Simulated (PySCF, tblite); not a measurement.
# CrO₃: changes of charge, part 2 of 2

tblite 0.8.0 and PySCF 2.14.0. Atoms count from 0. Earlier steps stand in the parts before.

## 10. Single point (CrO3): B3LYP-D3(BJ)/ma-def2-SVP

Geometry: PBE0-D3(BJ)/def2-SVP, that of another charge or spin state.

What the job is given:

```
{"job": {"kind": "sp", "xc": "B3LYP", "basis": "ma-def2-SVP", "d3": "d3bj", "grid": 2}, "charge": 0, "multiplicity": 1}
Cr    -0.058869     0.105298     0.420165
O     -1.106618    -0.897334    -0.298099
O      1.302841    -0.626048     0.080954
O     -0.092772     1.437219    -0.300251
```

Log:

```text
coarse grid: 22992 points
cycle   1  E = -1269.4596602755  dE =  4.119e-01  |g| = 1.461e+00  |ddm| = 3.515e+00
cycle   2  E = -1257.8313928148  dE =  1.163e+01  |g| = 7.213e+00  |ddm| = 6.303e+00
cycle   3  E = -1269.5965394946  dE = -1.177e+01  |g| = 9.846e-01  |ddm| = 6.549e+00
cycle   4  E = -1269.5891239493  dE =  7.416e-03  |g| = 1.042e+00  |ddm| = 1.352e+00
cycle   5  E = -1269.7853980440  dE = -1.963e-01  |g| = 3.950e-01  |ddm| = 9.441e-01
cycle   6  E = -1269.8046430312  dE = -1.924e-02  |g| = 2.231e-01  |ddm| = 3.591e-01
cycle   7  E = -1269.8116080856  dE = -6.965e-03  |g| = 1.164e-01  |ddm| = 1.649e-01
cycle   8  E = -1269.8135923621  dE = -1.984e-03  |g| = 4.920e-02  |ddm| = 5.790e-02
cycle   9  E = -1269.8139194388  dE = -3.271e-04  |g| = 1.778e-02  |ddm| = 2.029e-02
cycle  10  E = -1269.8139717660  dE = -5.233e-05  |g| = 2.078e-03  |ddm| = 9.409e-03
cycle  11  E = -1269.8139726379  dE = -8.718e-07  |g| = 9.516e-05  |ddm| = 1.471e-03
final grid: 46880 points
cycle  12  E = -1269.8140120737  dE = -2.376e-08  |g| = 2.642e-04  |ddm| = 9.467e-04
cycle  13  E = -1269.8140117116  dE =  3.621e-07  |g| = 1.424e-03  |ddm| = 1.069e-03
cycle  14  E = -1269.8140120789  dE = -3.673e-07  |g| = 2.423e-04  |ddm| = 8.842e-04
cycle  15  E = -1269.8140120876  dE = -8.708e-09  |g| = 6.914e-05  |ddm| = 1.680e-04
converged SCF energy = -1269.8140120876
```

Wall time 1.9 s (1 thread of Arm Neoverse V1, shared host).

## 11. Single point (CrO3+ (doublet)): B3LYP-D3(BJ)/ma-def2-SVP

Geometry: PBE0-D3(BJ)/def2-SVP.

What the job is given:

```
{"job": {"kind": "sp", "xc": "B3LYP", "basis": "ma-def2-SVP", "d3": "d3bj", "grid": 2}, "charge": 1, "multiplicity": 2}
Cr    -0.058869     0.105298     0.420165
O     -1.106618    -0.897334    -0.298099
O      1.302841    -0.626048     0.080954
O     -0.092772     1.437219    -0.300251
```

Log:

```text
final grid: 46880 points
cycle   1  E = -1269.4001372536  dE =  1.090e-09  |g| = 7.632e-05  |ddm| = 6.796e-05
converged SCF energy = -1269.4001372536
```

Wall time 62 s (1 thread of Arm Neoverse V1, shared host).

## 12. Single point (CrO3): B3LYP-D3(BJ)/ma-def2-SVP in N,N-dimethylformamide

Geometry: PBE0-D3(BJ)/def2-SVP.

What the job is given:

```
{"job": {"kind": "sp", "xc": "B3LYP", "basis": "ma-def2-SVP", "d3": "d3bj", "grid": 2, "solvent": "N,N-dimethylformamide"}, "charge": 0, "multiplicity": 1}
Cr    -0.029501     0.037233     0.276278
O     -1.385798    -0.538345    -0.210953
O      1.159100    -0.951677     0.143658
O      0.276463     1.462759    -0.255380
```

Log:

```text
final grid: 46880 points
cycle   1  E = -1269.8347980187  dE =  6.877e-03  |g| = 2.240e-01  |ddm| = 2.510e-01
cycle   2  E = -1269.4704508292  dE =  3.643e-01  |g| = 1.599e+00  |ddm| = 8.681e-01
cycle   3  E = -1269.8423708642  dE = -3.719e-01  |g| = 5.619e-02  |ddm| = 7.346e-01
cycle   4  E = -1269.8428506669  dE = -4.798e-04  |g| = 8.971e-03  |ddm| = 2.249e-02
cycle   5  E = -1269.8428635425  dE = -1.288e-05  |g| = 8.368e-04  |ddm| = 5.864e-03
cycle   6  E = -1269.8428635539  dE = -1.140e-08  |g| = 7.752e-04  |ddm| = 9.257e-04
cycle   7  E = -1269.8428636744  dE = -1.205e-07  |g| = 1.201e-04  |ddm| = 5.907e-04
cycle   8  E = -1269.8428636790  dE = -4.642e-09  |g| = 5.304e-05  |ddm| = 2.219e-04
converged SCF energy = -1269.8428636790
```

Wall time 1.5 s (1 thread of Arm Neoverse V1, shared host).

## 13. Single point (CrO₃+ (doublet)): B3LYP-D3(BJ)/ma-def2-SVP in N,N-dimethylformamide

Geometry: PBE0-D3(BJ)/def2-SVP.

What the job is given:

```
{"job": {"kind": "sp", "xc": "B3LYP", "basis": "ma-def2-SVP", "d3": "d3bj", "grid": 2, "solvent": "N,N-dimethylformamide"}, "charge": 1, "multiplicity": 2}
Cr    -0.058869     0.105298     0.420165
O     -1.106618    -0.897334    -0.298099
O      1.302841    -0.626048     0.080954
O     -0.092772     1.437219    -0.300251
```

Log:

```text
final grid: 46880 points
cycle   1  E = -1269.4970079893  dE =  1.197e-02  |g| = 2.033e-01  |ddm| = 2.073e-01
cycle   2  E = -1268.8400600109  dE =  6.569e-01  |g| = 1.521e+00  |ddm| = 8.290e-01
cycle   3  E = -1269.5089447358  dE = -6.689e-01  |g| = 6.612e-02  |ddm| = 7.031e-01
cycle   4  E = -1269.5096004008  dE = -6.557e-04  |g| = 4.492e-02  |ddm| = 4.547e-02
cycle   5  E = -1269.5103643287  dE = -7.639e-04  |g| = 5.238e-03  |ddm| = 2.784e-02
cycle   6  E = -1269.5103711889  dE = -6.860e-06  |g| = 3.001e-03  |ddm| = 4.278e-03
cycle   7  E = -1269.5103753753  dE = -4.186e-06  |g| = 7.034e-04  |ddm| = 2.607e-03
cycle   8  E = -1269.5103772290  dE = -1.854e-06  |g| = 6.807e-04  |ddm| = 3.212e-03
cycle   9  E = -1269.5103788631  dE = -1.634e-06  |g| = 3.208e-04  |ddm| = 4.055e-03
cycle  10  E = -1269.5103794764  dE = -6.132e-07  |g| = 1.535e-04  |ddm| = 2.860e-03
cycle  11  E = -1269.5103796764  dE = -2.000e-07  |g| = 8.852e-05  |ddm| = 1.842e-03
cycle  12  E = -1269.5103797179  dE = -4.155e-08  |g| = 4.758e-05  |ddm| = 7.823e-04
cycle  13  E = -1269.5103797283  dE = -1.038e-08  |g| = 3.268e-05  |ddm| = 3.332e-04
cycle  14  E = -1269.5103797356  dE = -7.311e-09  |g| = 2.330e-05  |ddm| = 2.990e-04
converged SCF energy = -1269.5103797356
```

Wall time 3.9 s (1 thread of Arm Neoverse V1, shared host).

## 14. Single point (CrO₃): B3LYP-D3(BJ)/ma-def2-SVP in acetonitrile

Geometry: PBE0-D3(BJ)/def2-SVP.

What the job is given:

```
{"job": {"kind": "sp", "xc": "B3LYP", "basis": "ma-def2-SVP", "d3": "d3bj", "grid": 2, "solvent": "acetonitrile"}, "charge": 0, "multiplicity": 1}
Cr    -0.029501     0.037233     0.276278
O     -1.385798    -0.538345    -0.210953
O      1.159100    -0.951677     0.143658
O      0.276463     1.462759    -0.255380
```

Log:

```text
final grid: 46880 points
cycle   1  E = -1269.8347987500  dE =  6.854e-03  |g| = 2.236e-01  |ddm| = 2.506e-01
cycle   2  E = -1269.4717001636  dE =  3.631e-01  |g| = 1.596e+00  |ddm| = 8.666e-01
cycle   3  E = -1269.8423476742  dE = -3.706e-01  |g| = 5.604e-02  |ddm| = 7.334e-01
cycle   4  E = -1269.8428248773  dE = -4.772e-04  |g| = 8.958e-03  |ddm| = 2.242e-02
cycle   5  E = -1269.8428377128  dE = -1.284e-05  |g| = 8.359e-04  |ddm| = 5.855e-03
cycle   6  E = -1269.8428377242  dE = -1.133e-08  |g| = 7.747e-04  |ddm| = 9.257e-04
cycle   7  E = -1269.8428378445  dE = -1.204e-07  |g| = 1.194e-04  |ddm| = 5.899e-04
cycle   8  E = -1269.8428378491  dE = -4.602e-09  |g| = 5.296e-05  |ddm| = 2.213e-04
converged SCF energy = -1269.8428378491
```

Wall time 1.5 s (1 thread of Arm Neoverse V1, shared host).

## 15. Single point (CrO3+ (doublet)): B3LYP-D3(BJ)/ma-def2-SVP in acetonitrile

Geometry: PBE0-D3(BJ)/def2-SVP.

What the job is given:

```
{"job": {"kind": "sp", "xc": "B3LYP", "basis": "ma-def2-SVP", "d3": "d3bj", "grid": 2, "solvent": "acetonitrile"}, "charge": 1, "multiplicity": 2}
Cr    -0.058869     0.105298     0.420165
O     -1.106618    -0.897334    -0.298099
O      1.302841    -0.626048     0.080954
O     -0.092772     1.437219    -0.300251
```

Log:

```text
final grid: 46880 points
cycle   1  E = -1269.4969111564  dE =  1.193e-02  |g| = 2.030e-01  |ddm| = 2.069e-01
cycle   2  E = -1268.8421101066  dE =  6.548e-01  |g| = 1.519e+00  |ddm| = 8.276e-01
cycle   3  E = -1269.5088122426  dE = -6.667e-01  |g| = 6.597e-02  |ddm| = 7.020e-01
cycle   4  E = -1269.5094645315  dE = -6.523e-04  |g| = 4.483e-02  |ddm| = 4.537e-02
cycle   5  E = -1269.5102252665  dE = -7.607e-04  |g| = 5.226e-03  |ddm| = 2.778e-02
cycle   6  E = -1269.5102320909  dE = -6.824e-06  |g| = 2.995e-03  |ddm| = 4.270e-03
cycle   7  E = -1269.5102362622  dE = -4.171e-06  |g| = 7.010e-04  |ddm| = 2.603e-03
cycle   8  E = -1269.5102381075  dE = -1.845e-06  |g| = 6.787e-04  |ddm| = 3.205e-03
cycle   9  E = -1269.5102397348  dE = -1.627e-06  |g| = 3.200e-04  |ddm| = 4.048e-03
cycle  10  E = -1269.5102403452  dE = -6.103e-07  |g| = 1.532e-04  |ddm| = 2.853e-03
cycle  11  E = -1269.5102405443  dE = -1.991e-07  |g| = 8.837e-05  |ddm| = 1.837e-03
cycle  12  E = -1269.5102405857  dE = -4.143e-08  |g| = 4.749e-05  |ddm| = 7.817e-04
cycle  13  E = -1269.5102405961  dE = -1.034e-08  |g| = 3.263e-05  |ddm| = 3.323e-04
cycle  14  E = -1269.5102406034  dE = -7.307e-09  |g| = 2.301e-05  |ddm| = 2.996e-04
converged SCF energy = -1269.5102406034
```

Run time: 3.9 s. Hardware: 1 thread of Arm Neoverse V1, shared host.

## 16. Changes of charge: B3LYP-D3(BJ)/ma-def2-SVP

This step combines the energies above: geometries from PBE0-D3(BJ)/def2-SVP, zero-point and thermal terms from GFN2-xTB.

What the job is given:

```
{"job": {"kind": "rx", "dirs": [1], "deep": 3, "geom": {"xc": "PBE0", "basis": "def2-SVP", "d3": "d3bj", "grid": 1}, "level": {"xc": "B3LYP", "basis": "ma-def2-SVP", "d3": "d3bj", "solvents": ["N,N-dimethylformamide", "acetonitrile"]}}, "charge": 0, "multiplicity": 1}
Cr    -0.029501     0.037233     0.276278
O     -1.385798    -0.538345    -0.210953
O      1.159100    -0.951677     0.143658
O      0.276463     1.462759    -0.255380
```

Output (the driver's rows laid out field by field):

```text
ionisation and electron attachment, B3LYP-D3(BJ)/ma-def2-SVP // PBE0-D3(BJ)/def2-SVP

row 1
  change                  oxidation
  charge                  1
  multiplicity            2
  vertical_ev             11.987
  vertical_s2             0.832
  formula                 CrO3
  kept                    yes
  pieces                  1
  point_group             Cs
  adiabatic_electronic_ev 11.6827
  adiabatic_ev            11.6617
  free_energy_ev          11.6039
  s2                      0.896
  bonds_moved             0 1 1.552 1.618; 0 3 1.552 1.515; 0 2 1.552 1.582
  spin_on                 1 O 0.837; 2 O 0.669; 0 Cr -0.574
  charge_moved            1 O 0.344; 2 O 0.333; 3 O 0.289
  vertical_back_ev        11.2621
  relaxation_parent_ev    0.4206
  relaxation_ion_ev       0.3044
  reorganisation_ev       0.725
  solution                solvent N,N-dimethylformamide, absolute_potential_v 8.9686, solvation_parent_kj -35.17, solvation_ion_kj -289.44; solvent acetonitrile, absolute_potential_v 8.9717, solvation_parent_kj -35.1, solvation_ion_kj -289.08
```

Wall time 3.2 min (1 thread of Arm Neoverse V1, shared host).

Energy taken up on oxidation, or given off on reduction (eV; adiabatic with zero-point energy):

| change | product | vertical | adiabatic | free energy | reorganisation | ⟨S²⟩ |
| --- | --- | --- | --- | --- | --- | --- |
| oxidation (multiplicity 2) | CrO3 | 11.99 | 11.66 | 11.60 | 0.72 | 0.90 |

On oxidation to multiplicity 2 charge changes most on O1 (+0.34 e), O2 (+0.33 e), O3 (+0.29 e); the spin sits on O1 (0.84), O2 (0.67), Cr0 (-0.57); the bond Cr0–O1 goes from 1.552 to 1.618 Å; the absolute potential is 8.97 V in N,N-dimethylformamide, 8.97 V in acetonitrile.

## 17. What came out

The summary covers parts 1 to 2.

| quantity | value |
| --- | --- |
| strongest single infrared mode (GFN2-xTB) | 318 cm⁻¹, 103 km/mol |
| zero-point energy (GFN2-xTB) | 5.4 kcal/mol |
| point group | C3v |
| rotational constants (main isotopes) | 8.73, 8.72, 4.67 GHz |
| surface potential, least and greatest | -0.88 V and 7.82 V |
| ionisation energy (B3LYP-D3(BJ)/ma-def2-SVP) | vertical 11.99 eV, adiabatic 11.66 eV |

**Reading.** No mode is imaginary among the 6: a minimum at this level. The strongest single mode, at 318 cm⁻¹, has its largest shares on Cr0, O3, O1 and O2 (the list is cut at 4 atoms). Unscaled tight-binding wavenumbers are off by several per cent, some by more. Its intensities can rank the bands wrongly. Over 3 steps the energy fell by 0.014 eV; of the close pairs, Cr0–O1 changed most, 1.558 to 1.552 Å (PBE0/def2-SVP). In steps 11, 13, 15 the state is spin-contaminated. At B3LYP-D3(BJ)/ma-def2-SVP, relaxation with the zero-point term after oxidation moves the energy taken up from 11.99 eV (vertical) to 11.66 eV (adiabatic, with zero-point energy).
